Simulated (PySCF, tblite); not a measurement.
# C₂H₅N₂PSi: diradical character, part 2 of 4

tblite 0.8.0 and PySCF 2.14.0. Atoms count from 0.

## 8. Diradical character: TPSSh/def2-SVP, geometry of multiplicity 3

Job settings and geometry (Å):

```
{"job": {"kind": "bs", "xc": "TPSSh", "basis": "def2-SVP", "rks": true, "grid": 2}, "charge": 0, "high_spin_multiplicity": 3}
Si    -1.970842    -1.342665    -0.662961
N     -1.946149     0.388952     0.238538
C     -0.738939     0.915895     0.309735
C      0.328078     0.023984     0.045334
P      2.061489     0.618449     0.086449
N     -0.082203    -1.226742    -0.194554
H     -2.746276     0.998129     0.369342
H     -0.565993     1.968911     0.554467
H      2.465906     0.052136    -1.164267
H      2.587684    -0.484072     0.833377
H      0.618092    -1.907738    -0.467388
```

With the program's defaults for keys left out, this is: TPSSh/def2-SVP high-spin, broken-symmetry and restricted single points, gas phase.

Log:

```text
high-spin state, multiplicity 3
final grid: 95112 points
cycle   1  E = -819.1997439531  dE = -2.755e-02  |g| = 8.895e-02  |ddm| = 5.482e-01
cycle   2  E = -819.1911024338  dE =  8.642e-03  |g| = 1.568e-01  |ddm| = 2.700e-01
cycle   3  E = -819.2044166827  dE = -1.331e-02  |g| = 2.048e-02  |ddm| = 1.740e-01
cycle   4  E = -819.2046118660  dE = -1.952e-04  |g| = 7.663e-03  |ddm| = 2.618e-02
cycle   5  E = -819.2046544708  dE = -4.260e-05  |g| = 3.502e-03  |ddm| = 1.714e-02
cycle   6  E = -819.2046639854  dE = -9.515e-06  |g| = 2.772e-03  |ddm| = 8.809e-03
cycle   7  E = -819.2046682500  dE = -4.265e-06  |g| = 1.123e-03  |ddm| = 4.735e-03
cycle   8  E = -819.2046692156  dE = -9.656e-07  |g| = 2.883e-04  |ddm| = 2.186e-03
cycle   9  E = -819.2046692954  dE = -7.978e-08  |g| = 1.501e-04  |ddm| = 8.239e-04
cycle  10  E = -819.2046693100  dE = -1.461e-08  |g| = 6.847e-05  |ddm| = 2.496e-04
cycle  11  E = -819.2046693150  dE = -4.971e-09  |g| = 3.674e-05  |ddm| = 1.960e-04
converged SCF energy = -819.2046693150

broken-symmetry state, M_S = 0, start: spins of the second site flipped
final grid: 95112 points
cycle   1  E = -819.2534195505  dE = -5.452e-02  |g| = 1.176e-01  |ddm| = 9.373e-01
cycle   2  E = -819.2086189332  dE =  4.480e-02  |g| = 2.796e-01  |ddm| = 6.131e-01
cycle   3  E = -819.2669676049  dE = -5.835e-02  |g| = 3.725e-02  |ddm| = 4.343e-01
cycle   4  E = -819.2680827549  dE = -1.115e-03  |g| = 2.032e-02  |ddm| = 5.964e-02
cycle   5  E = -819.2688532334  dE = -7.705e-04  |g| = 1.088e-02  |ddm| = 6.711e-02
cycle   6  E = -819.2692269413  dE = -3.737e-04  |g| = 8.664e-03  |ddm| = 4.958e-02
cycle   7  E = -819.2695231044  dE = -2.962e-04  |g| = 5.374e-03  |ddm| = 5.883e-02
cycle   8  E = -819.2696583715  dE = -1.353e-04  |g| = 2.712e-03  |ddm| = 5.390e-02
cycle   9  E = -819.2696730545  dE = -1.468e-05  |g| = 1.086e-03  |ddm| = 1.675e-02
cycle  10  E = -819.2696745230  dE = -1.469e-06  |g| = 5.860e-04  |ddm| = 5.263e-03
cycle  11  E = -819.2696747399  dE = -2.168e-07  |g| = 1.202e-04  |ddm| = 1.737e-03
cycle  12  E = -819.2696747536  dE = -1.371e-08  |g| = 7.639e-05  |ddm| = 3.671e-04
cycle  13  E = -819.2696747613  dE = -7.692e-09  |g| = 4.138e-05  |ddm| = 2.716e-04
converged SCF energy = -819.2696747613

<S^2> high spin = 2.0118, broken symmetry = 0.0000
E(HS) - E(BS) = 14267.05 cm-1
J_noodleman = -14267.05 cm-1
J_unprojected = -7133.52 cm-1
J_yamaguchi = -7091.79 cm-1

restricted closed-shell singlet
final grid: 95112 points
cycle   1  E = -819.0941356034  dE =  1.553e-01  |g| = 6.778e-01  |ddm| = 1.286e+00
cycle   2  E = -818.7003020152  dE =  3.938e-01  |g| = 1.289e+00  |ddm| = 2.781e+00
cycle   3  E = -819.2507249602  dE = -5.504e-01  |g| = 2.049e-01  |ddm| = 1.794e+00
cycle   4  E = -819.2624076477  dE = -1.168e-02  |g| = 1.624e-01  |ddm| = 5.018e-01
cycle   5  E = -819.2690771012  dE = -6.669e-03  |g| = 4.084e-02  |ddm| = 1.920e-01
cycle   6  E = -819.2696553755  dE = -5.783e-04  |g| = 8.867e-03  |ddm| = 7.277e-02
cycle   7  E = -819.2696709944  dE = -1.562e-05  |g| = 4.035e-03  |ddm| = 1.064e-02
cycle   8  E = -819.2696745560  dE = -3.562e-06  |g| = 8.159e-04  |ddm| = 4.228e-03
cycle   9  E = -819.2696747354  dE = -1.794e-07  |g| = 3.284e-04  |ddm| = 1.319e-03
cycle  10  E = -819.2696747604  dE = -2.501e-08  |g| = 8.956e-05  |ddm| = 3.748e-04
cycle  11  E = -819.2696747628  dE = -2.394e-09  |g| = 1.438e-05  |ddm| = 1.214e-04
converged SCF energy = -819.2696747628
```

Wall time 91 s (1 thread of Intel Xeon at 2.70GHz, shared host); peak memory 0.56 GiB.

The broken-symmetry state collapsed to a closed shell, so its J has no meaning.

Key values:

| quantity | value |
| --- | --- |
| closed shell less high spin | -40.8 kcal/mol |

## 9. Diradical character: M06/def2-SVP, geometry of multiplicity 3

Settings changed since step 8:

```diff
@@ -1,2 +1,2 @@
-{"job": {"kind": "bs", "xc": "TPSSh", "basis": "def2-SVP", "rks": true, "grid": 2}, "charge": 0, "high_spin_multiplicity": 3}
+{"job": {"kind": "bs", "xc": "M06", "basis": "def2-SVP", "rks": true, "grid": 2}, "charge": 0, "high_spin_multiplicity": 3}
 Si    -1.970842    -1.342665    -0.662961
```

Level: M06/def2-SVP high-spin, broken-symmetry and restricted single points, gas phase.

Log:

```text
high-spin state, multiplicity 3
final grid: 95112 points
cycle   1  E = -818.9926555723  dE = -3.809e-02  |g| = 7.430e-02  |ddm| = 6.215e-01
cycle   2  E = -818.9920161243  dE =  6.394e-04  |g| = 8.828e-02  |ddm| = 2.000e-01
cycle   3  E = -818.9964011448  dE = -4.385e-03  |g| = 1.330e-02  |ddm| = 1.116e-01
cycle   4  E = -818.9965261043  dE = -1.250e-04  |g| = 9.618e-03  |ddm| = 2.752e-02
cycle   5  E = -818.9965862252  dE = -6.012e-05  |g| = 3.372e-03  |ddm| = 1.618e-02
cycle   6  E = -818.9965998325  dE = -1.361e-05  |g| = 1.701e-03  |ddm| = 8.657e-03
cycle   7  E = -818.9966025467  dE = -2.714e-06  |g| = 8.638e-04  |ddm| = 4.131e-03
cycle   8  E = -818.9966032273  dE = -6.806e-07  |g| = 4.666e-04  |ddm| = 1.957e-03
cycle   9  E = -818.9966034219  dE = -1.946e-07  |g| = 1.706e-04  |ddm| = 1.259e-03
cycle  10  E = -818.9966034536  dE = -3.169e-08  |g| = 9.178e-05  |ddm| = 4.685e-04
cycle  11  E = -818.9966034652  dE = -1.160e-08  |g| = 4.436e-05  |ddm| = 3.156e-04
cycle  12  E = -818.9966034692  dE = -3.993e-09  |g| = 2.008e-05  |ddm| = 2.304e-04
converged SCF energy = -818.9966034692

broken-symmetry state, M_S = 0, start: spins of the second site flipped
final grid: 95112 points
cycle   1  E = -819.0503914606  dE = -5.741e-02  |g| = 9.792e-02  |ddm| = 8.237e-01
cycle   2  E = -819.0500453586  dE =  3.461e-04  |g| = 1.426e-01  |ddm| = 4.139e-01
cycle   3  E = -819.0649252171  dE = -1.488e-02  |g| = 3.589e-02  |ddm| = 2.368e-01
cycle   4  E = -819.0669546923  dE = -2.029e-03  |g| = 2.097e-02  |ddm| = 9.008e-02
cycle   5  E = -819.0683002084  dE = -1.346e-03  |g| = 1.021e-02  |ddm| = 9.646e-02
cycle   6  E = -819.0688914056  dE = -5.912e-04  |g| = 8.291e-03  |ddm| = 7.649e-02
cycle   7  E = -819.0690983935  dE = -2.070e-04  |g| = 5.406e-03  |ddm| = 4.348e-02
cycle   8  E = -819.0691753817  dE = -7.699e-05  |g| = 2.088e-03  |ddm| = 3.038e-02
cycle   9  E = -819.0691885125  dE = -1.313e-05  |g| = 8.941e-04  |ddm| = 1.481e-02
cycle  10  E = -819.0691896547  dE = -1.142e-06  |g| = 3.717e-04  |ddm| = 3.900e-03
cycle  11  E = -819.0691897743  dE = -1.196e-07  |g| = 1.853e-04  |ddm| = 1.071e-03
cycle  12  E = -819.0691898161  dE = -4.186e-08  |g| = 7.007e-05  |ddm| = 4.785e-04
cycle  13  E = -819.0691898242  dE = -8.105e-09  |g| = 2.591e-05  |ddm| = 1.994e-04
converged SCF energy = -819.0691898242

<S^2> high spin = 2.0063, broken symmetry = 0.0000
E(HS) - E(BS) = 15930.86 cm-1
J_noodleman = -15930.86 cm-1
J_unprojected = -7965.43 cm-1
J_yamaguchi = -7940.50 cm-1

restricted closed-shell singlet
final grid: 95112 points
cycle   1  E = -818.8968242342  dE =  1.410e-01  |g| = 7.018e-01  |ddm| = 1.388e+00
cycle   2  E = -818.6253746997  dE =  2.714e-01  |g| = 1.173e+00  |ddm| = 2.492e+00
cycle   3  E = -819.0600161287  dE = -4.346e-01  |g| = 1.499e-01  |ddm| = 1.517e+00
cycle   4  E = -819.0662665186  dE = -6.250e-03  |g| = 1.047e-01  |ddm| = 3.603e-01
cycle   5  E = -819.0688969099  dE = -2.630e-03  |g| = 3.126e-02  |ddm| = 1.270e-01
cycle   6  E = -819.0691812395  dE = -2.843e-04  |g| = 5.684e-03  |ddm| = 4.780e-02
cycle   7  E = -819.0691878002  dE = -6.561e-06  |g| = 2.647e-03  |ddm| = 7.724e-03
cycle   8  E = -819.0691895215  dE = -1.721e-06  |g| = 9.498e-04  |ddm| = 2.924e-03
cycle   9  E = -819.0691897926  dE = -2.711e-07  |g| = 3.219e-04  |ddm| = 1.309e-03
cycle  10  E = -819.0691898249  dE = -3.232e-08  |g| = 9.000e-05  |ddm| = 4.524e-04
cycle  11  E = -819.0691898267  dE = -1.745e-09  |g| = 4.395e-05  |ddm| = 1.603e-04
converged SCF energy = -819.0691898267
```

Run time: 92 s. Hardware: 1 thread of Intel Xeon at 2.70GHz, shared host; peak memory 0.57 GiB.

The broken-symmetry state collapsed to a closed shell, so its J has no meaning.

From this job:

| quantity | value |
| --- | --- |
| closed shell less high spin | -45.5 kcal/mol |

## 10. Diradical character: M06/6-31+G*, geometry of multiplicity 3

Settings changed since step 9:

```diff
@@ -1,2 +1,2 @@
-{"job": {"kind": "bs", "xc": "M06", "basis": "def2-SVP", "rks": true, "grid": 2}, "charge": 0, "high_spin_multiplicity": 3}
+{"job": {"kind": "bs", "xc": "M06", "basis": "6-31+G*", "rks": true, "grid": 2, "x2c": false}, "charge": 0, "high_spin_multiplicity": 3}
 Si    -1.970842    -1.342665    -0.662961
```

Method: M06/6-31+G* high-spin, broken-symmetry and restricted single points, gas phase.

Log:

```text
high-spin state, multiplicity 3
coarse grid: 45784 points
cycle   1  E = -819.2641849585  dE =  7.894e-01  |g| = 2.462e-01  |ddm| = 4.208e+00
cycle   2  E = -819.2342129514  dE =  2.997e-02  |g| = 3.679e-01  |ddm| = 2.832e+00
cycle   3  E = -819.2945440828  dE = -6.033e-02  |g| = 5.029e-02  |ddm| = 1.181e+00
cycle   4  E = -819.2956907712  dE = -1.147e-03  |g| = 2.101e-02  |ddm| = 6.938e-01
cycle   5  E = -819.2959440886  dE = -2.533e-04  |g| = 6.631e-03  |ddm| = 1.470e-01
cycle   6  E = -819.2959757240  dE = -3.164e-05  |g| = 2.069e-03  |ddm| = 5.388e-02
cycle   7  E = -819.2959798804  dE = -4.156e-06  |g| = 7.537e-04  |ddm| = 2.204e-02
final grid: 95112 points
cycle   8  E = -819.2969297964  dE = -3.154e-06  |g| = 1.496e-03  |ddm| = 4.862e-02
cycle   9  E = -819.2969277136  dE =  2.083e-06  |g| = 2.586e-03  |ddm| = 1.336e-02
cycle  10  E = -819.2969309858  dE = -3.272e-06  |g| = 2.571e-04  |ddm| = 9.824e-03
cycle  11  E = -819.2969310176  dE = -3.181e-08  |g| = 1.105e-04  |ddm| = 9.646e-04
cycle  12  E = -819.2969310254  dE = -7.788e-09  |g| = 4.967e-05  |ddm| = 4.278e-04
converged SCF energy = -819.2969310254

broken-symmetry state, M_S = 0, start: spins of the second site flipped
final grid: 95112 points
cycle   1  E = -819.3484448623  dE = -5.517e-02  |g| = 9.857e-02  |ddm| = 1.227e+00
cycle   2  E = -819.3461464318  dE =  2.298e-03  |g| = 1.499e-01  |ddm| = 9.199e-01
cycle   3  E = -819.3625626618  dE = -1.642e-02  |g| = 3.649e-02  |ddm| = 6.120e-01
cycle   4  E = -819.3644814497  dE = -1.919e-03  |g| = 2.127e-02  |ddm| = 1.812e-01
cycle   5  E = -819.3658019493  dE = -1.320e-03  |g| = 1.033e-02  |ddm| = 1.456e-01
cycle   6  E = -819.3663496095  dE = -5.477e-04  |g| = 7.733e-03  |ddm| = 9.711e-02
cycle   7  E = -819.3665643611  dE = -2.148e-04  |g| = 5.489e-03  |ddm| = 5.928e-02
cycle   8  E = -819.3666509537  dE = -8.659e-05  |g| = 2.055e-03  |ddm| = 4.744e-02
cycle   9  E = -819.3666649408  dE = -1.399e-05  |g| = 8.931e-04  |ddm| = 2.246e-02
cycle  10  E = -819.3666662365  dE = -1.296e-06  |g| = 3.916e-04  |ddm| = 6.156e-03
cycle  11  E = -819.3666663822  dE = -1.457e-07  |g| = 2.006e-04  |ddm| = 1.935e-03
cycle  12  E = -819.3666664352  dE = -5.302e-08  |g| = 8.210e-05  |ddm| = 1.121e-03
cycle  13  E = -819.3666664453  dE = -1.009e-08  |g| = 3.383e-05  |ddm| = 3.530e-04
cycle  14  E = -819.3666664487  dE = -3.408e-09  |g| = 2.218e-05  |ddm| = 2.197e-04
converged SCF energy = -819.3666664487

<S^2> high spin = 2.0061, broken symmetry = 0.0000
E(HS) - E(BS) = 15305.16 cm-1
J_noodleman = -15305.16 cm-1
J_unprojected = -7652.58 cm-1
J_yamaguchi = -7629.42 cm-1

restricted closed-shell singlet
final grid: 95112 points
cycle   1  E = -819.1789359684  dE =  1.555e-01  |g| = 7.312e-01  |ddm| = 2.746e+00
cycle   2  E = -818.8744075449  dE =  3.045e-01  |g| = 1.238e+00  |ddm| = 4.690e+00
cycle   3  E = -819.3557422482  dE = -4.813e-01  |g| = 1.634e-01  |ddm| = 2.694e+00
cycle   4  E = -819.3630587103  dE = -7.316e-03  |g| = 1.164e-01  |ddm| = 8.092e-01
cycle   5  E = -819.3663376505  dE = -3.279e-03  |g| = 3.291e-02  |ddm| = 4.930e-01
cycle   6  E = -819.3666539635  dE = -3.163e-04  |g| = 6.600e-03  |ddm| = 1.210e-01
cycle   7  E = -819.3666636675  dE = -9.704e-06  |g| = 2.980e-03  |ddm| = 3.242e-02
cycle   8  E = -819.3666659891  dE = -2.322e-06  |g| = 1.163e-03  |ddm| = 1.466e-02
cycle   9  E = -819.3666664108  dE = -4.217e-07  |g| = 3.429e-04  |ddm| = 4.245e-03
cycle  10  E = -819.3666664476  dE = -3.681e-08  |g| = 1.020e-04  |ddm| = 1.767e-03
cycle  11  E = -819.3666664498  dE = -2.216e-09  |g| = 4.271e-05  |ddm| = 3.513e-04
converged SCF energy = -819.3666664498
```

Run time: 1.7 min. Hardware: 1 thread of Intel Xeon at 2.70GHz, shared host; peak memory 0.61 GiB.

The broken-symmetry state collapsed to a closed shell, so its J has no meaning.

From this job:

| quantity | value |
| --- | --- |
| closed shell less high spin | -43.8 kcal/mol |

## 11. Diradical character: CASSCF and SC-NEVPT2/cc-pVDZ (2,2) in acetonitrile, geometry of multiplicity 3

Settings changed since step 10:

```diff
@@ -1,2 +1,2 @@
-{"job": {"kind": "bs", "xc": "M06", "basis": "6-31+G*", "rks": true, "grid": 2, "x2c": false}, "charge": 0, "high_spin_multiplicity": 3}
+{"job": {"kind": "cas", "basis": "cc-pVDZ", "active": "magnetic", "x2c": false, "solvent": "acetonitrile"}, "charge": 0, "high_spin_multiplicity": 3}
 Si    -1.970842    -1.342665    -0.662961
```

Method: CASSCF and SC-NEVPT2/cc-pVDZ spin states, IEF-PCM acetonitrile.

Log:

```text
start orbitals: natural orbitals of the high-spin HF determinant (converged)
active space: 2 electrons in 2 orbitals, 29 closed; orbitals optimised for multiplicities 3 1
macro   0  E = -817.1853387771  dE =  0.000e+00  |g| = 1.081e-01
macro   1  E = -817.1869165660  dE = -1.578e-03  |g| = 5.198e-02
macro   2  E = -817.1871946691  dE = -2.781e-04  |g| = 1.448e-02
macro   3  E = -817.1872262370  dE = -3.157e-05  |g| = 5.751e-03
macro   4  E = -817.1872382442  dE = -1.201e-05  |g| = 3.049e-03
macro   5  E = -817.1872424555  dE = -4.211e-06  |g| = 2.148e-03
macro   6  E = -817.1872450857  dE = -2.630e-06  |g| = 1.165e-03
macro   7  E = -817.1872457020  dE = -6.163e-07  |g| = 7.081e-04
macro   8  E = -817.1872458800  dE = -1.780e-07  |g| = 4.609e-04
macro   9  E = -817.1872459355  dE = -5.558e-08  |g| = 2.142e-04
CASSCF converged, mean energy = -817.1872459355
2S+1 = 3  root 0  E(CAS) = -817.16371305  E(NEVPT2) = -817.95057941  occupations 1.000 1.000
2S+1 = 1  root 0  E(CAS) = -817.21077882  E(NEVPT2) = -818.01561480  occupations 1.832 0.168
2S+1 = 1  root 1  E(CAS) = -817.04599766  E(NEVPT2) = -817.91262428  occupations 1.745 0.255
2S+1 = 1  root 2  E(CAS) = -816.92769756  E(NEVPT2) = -817.82091370  occupations 1.975 0.025
D(spin-spin) = -0.0549 cm-1, E/D = 0.052
D(spin-orbit) = 0.0063 cm-1, D(total) = -0.0581 cm-1, E/D = 0.013
```

Wall time 16 s (1 thread of Intel Xeon at 2.70GHz, shared host); peak memory 0.45 GiB.

The solvent's field is frozen at that of the high-spin determinant; only differences between these total energies have meaning.

In short:

| quantity | value |
| --- | --- |
| J (CASSCF) | -5165 cm⁻¹ |
| J (NEVPT2) | -7137 cm⁻¹ |
| low less high spin (NEVPT2) | -40.8 kcal/mol |
| diradical index y0 | 0.17 |
| zero-field D | -0.058 cm⁻¹ |

## 12. Diradical character: HF/def2-SVP, other SCF options, geometry of multiplicity 3

Job settings and geometry (Å):

```
{"job": {"kind": "bs", "xc": "HF", "basis": "def2-SVP", "rks": true, "grid": 1, "scf": {"max_cycle": 55}}, "charge": 0, "high_spin_multiplicity": 3}
Si    -3.724300    -2.537234    -1.252797
N     -3.677638     0.735003     0.450765
C     -1.396373     1.730767     0.585306
C      0.619969     0.045323     0.085668
P      3.895596     1.168683     0.163363
N     -0.155339    -2.318174    -0.367649
H     -5.189638     1.886164     0.697946
H     -1.069557     3.720651     1.047776
H      4.659823     0.098521    -2.200115
H      4.889946    -0.914751     1.574833
H      1.168008    -3.605052    -0.883223
```

Method: HF/def2-SVP high-spin, broken-symmetry and restricted single points, gas phase.

Log:

```text
high-spin state, multiplicity 3
final grid: 45784 points
cycle   1  E = -813.8701427741  dE = -1.419e+00  |g| = 8.593e-01  |ddm| = 2.060e+00
cycle   2  E = -802.4498448657  dE =  1.142e+01  |g| = 3.182e+00  |ddm| = 3.732e+00
cycle   3  E = -814.6079043042  dE = -1.216e+01  |g| = 3.676e-01  |ddm| = 3.248e+00
cycle   4  E = -812.0304090422  dE =  2.577e+00  |g| = 1.085e+00  |ddm| = 2.066e+00
cycle   5  E = -814.7873720263  dE = -2.757e+00  |g| = 1.408e-01  |ddm| = 1.875e+00
cycle   6  E = -814.8494190441  dE = -6.205e-02  |g| = 2.076e-01  |ddm| = 6.546e-01
cycle   7  E = -814.9162308486  dE = -6.681e-02  |g| = 1.765e-01  |ddm| = 2.506e-01
cycle   8  E = -814.9350569987  dE = -1.883e-02  |g| = 1.702e-01  |ddm| = 8.824e-02
cycle   9  E = -814.9669821358  dE = -3.193e-02  |g| = 1.596e-01  |ddm| = 1.714e-01
cycle  10  E = -814.9781115708  dE = -1.113e-02  |g| = 1.560e-01  |ddm| = 6.857e-02
[... 35 cycles left out ...]
cycle  46  E = -815.1061066531  dE = -5.791e-03  |g| = 2.926e-02  |ddm| = 1.814e-01
cycle  47  E = -815.1094368330  dE = -3.330e-03  |g| = 3.036e-02  |ddm| = 6.797e-02
cycle  48  E = -815.1065768265  dE =  2.860e-03  |g| = 2.707e-02  |ddm| = 7.082e-02
cycle  49  E = -815.1071170328  dE = -5.402e-04  |g| = 2.661e-02  |ddm| = 5.757e-02
cycle  50  E = -815.1076305286  dE = -5.135e-04  |g| = 2.696e-02  |ddm| = 1.395e-02
cycle  51  E = -815.1063675145  dE =  1.263e-03  |g| = 2.601e-02  |ddm| = 7.797e-02
cycle  52  E = -815.1067362204  dE = -3.687e-04  |g| = 2.631e-02  |ddm| = 1.478e-02
cycle  53  E = -815.1061098059  dE =  6.264e-04  |g| = 2.573e-02  |ddm| = 3.327e-02
cycle  54  E = -815.1054536092  dE =  6.562e-04  |g| = 2.640e-02  |ddm| = 5.112e-02
cycle  55  E = -815.1056752993  dE = -2.217e-04  |g| = 2.499e-02  |ddm| = 4.803e-02
SCF not converged, last energy = -815.1056752993

broken-symmetry state, M_S = 0, start: spins of the second site flipped
final grid: 45784 points
cycle   1  E = -815.0231168462  dE = -5.760e-02  |g| = 1.012e-01  |ddm| = 3.468e-01
cycle   2  E = -815.0378394674  dE = -1.472e-02  |g| = 7.157e-02  |ddm| = 1.955e-01
cycle   3  E = -815.0458756447  dE = -8.036e-03  |g| = 5.160e-02  |ddm| = 1.082e-01
cycle   4  E = -815.0578199857  dE = -1.194e-02  |g| = 5.570e-02  |ddm| = 1.268e-01
cycle   5  E = -815.0470409395  dE =  1.078e-02  |g| = 3.630e-02  |ddm| = 1.268e-01
cycle   6  E = -815.0438251186  dE =  3.216e-03  |g| = 1.646e-02  |ddm| = 1.370e-01
cycle   7  E = -815.0449372874  dE = -1.112e-03  |g| = 1.357e-02  |ddm| = 4.828e-02
cycle   8  E = -815.0458067147  dE = -8.694e-04  |g| = 1.333e-02  |ddm| = 3.776e-02
cycle   9  E = -815.0457874038  dE =  1.931e-05  |g| = 1.330e-02  |ddm| = 8.290e-04
cycle  10  E = -815.0448835728  dE =  9.038e-04  |g| = 1.125e-02  |ddm| = 4.933e-02
[... 35 cycles left out ...]
cycle  46  E = -815.0446765575  dE = -9.909e-06  |g| = 7.232e-03  |ddm| = 4.004e-03
cycle  47  E = -815.0447445018  dE = -6.794e-05  |g| = 7.384e-03  |ddm| = 6.262e-03
cycle  48  E = -815.0446726784  dE =  7.182e-05  |g| = 7.124e-03  |ddm| = 9.654e-03
cycle  49  E = -815.0447796222  dE = -1.069e-04  |g| = 7.210e-03  |ddm| = 9.637e-03
cycle  50  E = -815.0448260382  dE = -4.642e-05  |g| = 7.296e-03  |ddm| = 4.109e-03
cycle  51  E = -815.0448148206  dE =  1.122e-05  |g| = 7.106e-03  |ddm| = 4.840e-03
cycle  52  E = -815.0449123183  dE = -9.750e-05  |g| = 7.025e-03  |ddm| = 1.563e-02
cycle  53  E = -815.0449017866  dE =  1.053e-05  |g| = 7.002e-03  |ddm| = 9.350e-04
cycle  54  E = -815.0449558706  dE = -5.408e-05  |g| = 6.791e-03  |ddm| = 1.082e-02
cycle  55  E = -815.0449751685  dE = -1.930e-05  |g| = 6.810e-03  |ddm| = 2.149e-03
SCF not converged, last energy = -815.0449751685

<S^2> high spin = 3.7902, broken symmetry = 1.0429
E(HS) - E(BS) = -13322.14 cm-1
J_noodleman = 13322.14 cm-1
J_unprojected = 6661.07 cm-1
J_yamaguchi = 4849.30 cm-1

restricted closed-shell singlet
final grid: 45784 points
cycle   1  E = -809.0757839601  dE =  5.574e+00  |g| = 1.768e+00  |ddm| = 3.441e+00
cycle   2  E = -739.5840097234  dE =  6.949e+01  |g| = 6.735e+00  |ddm| = 1.848e+01
cycle   3  E = -807.6798512772  dE = -6.810e+01  |g| = 2.158e+00  |ddm| = 1.703e+01
cycle   4  E = -809.5185274678  dE = -1.839e+00  |g| = 1.619e+00  |ddm| = 2.130e+00
cycle   5  E = -814.1674802663  dE = -4.649e+00  |g| = 9.126e-01  |ddm| = 3.322e+00
cycle   6  E = -814.6936582576  dE = -5.262e-01  |g| = 3.567e-01  |ddm| = 1.374e+00
cycle   7  E = -814.8716678305  dE = -1.780e-01  |g| = 1.754e-01  |ddm| = 1.134e+00
cycle   8  E = -814.9073705183  dE = -3.570e-02  |g| = 1.570e-01  |ddm| = 6.535e-01
cycle   9  E = -814.9163330711  dE = -8.963e-03  |g| = 1.753e-01  |ddm| = 4.294e-01
cycle  10  E = -814.9229899550  dE = -6.657e-03  |g| = 1.508e-01  |ddm| = 8.247e-02
[... 32 cycles left out ...]
cycle  43  E = -814.9530820185  dE = -3.474e-06  |g| = 2.459e-04  |ddm| = 2.247e-02
cycle  44  E = -814.9530851697  dE = -3.151e-06  |g| = 1.987e-04  |ddm| = 2.561e-02
cycle  45  E = -814.9530864677  dE = -1.298e-06  |g| = 1.793e-04  |ddm| = 1.429e-02
cycle  46  E = -814.9530875050  dE = -1.037e-06  |g| = 1.548e-04  |ddm| = 1.532e-02
cycle  47  E = -814.9530879829  dE = -4.779e-07  |g| = 1.403e-04  |ddm| = 8.594e-03
cycle  48  E = -814.9530883267  dE = -3.438e-07  |g| = 1.304e-04  |ddm| = 7.963e-03
cycle  49  E = -814.9530886464  dE = -3.197e-07  |g| = 1.100e-04  |ddm| = 9.212e-03
cycle  50  E = -814.9530888330  dE = -1.866e-07  |g| = 9.832e-05  |ddm| = 7.798e-03
cycle  51  E = -814.9530888878  dE = -5.489e-08  |g| = 8.840e-05  |ddm| = 8.405e-03
cycle  52  E = -814.9530888957  dE = -7.883e-09  |g| = 7.819e-05  |ddm| = 3.633e-03
converged SCF energy = -814.9530888957
```

Run time: 42 s. Hardware: 1 thread of Intel Xeon at 2.70GHz, shared host; peak memory 0.44 GiB.

Diagnosis: the input is at fault (coordinates in bohr read as angstrom), so numbers printed on the way are no properties; the log names what stopped the run.

(Continued in part 3 of 4.)
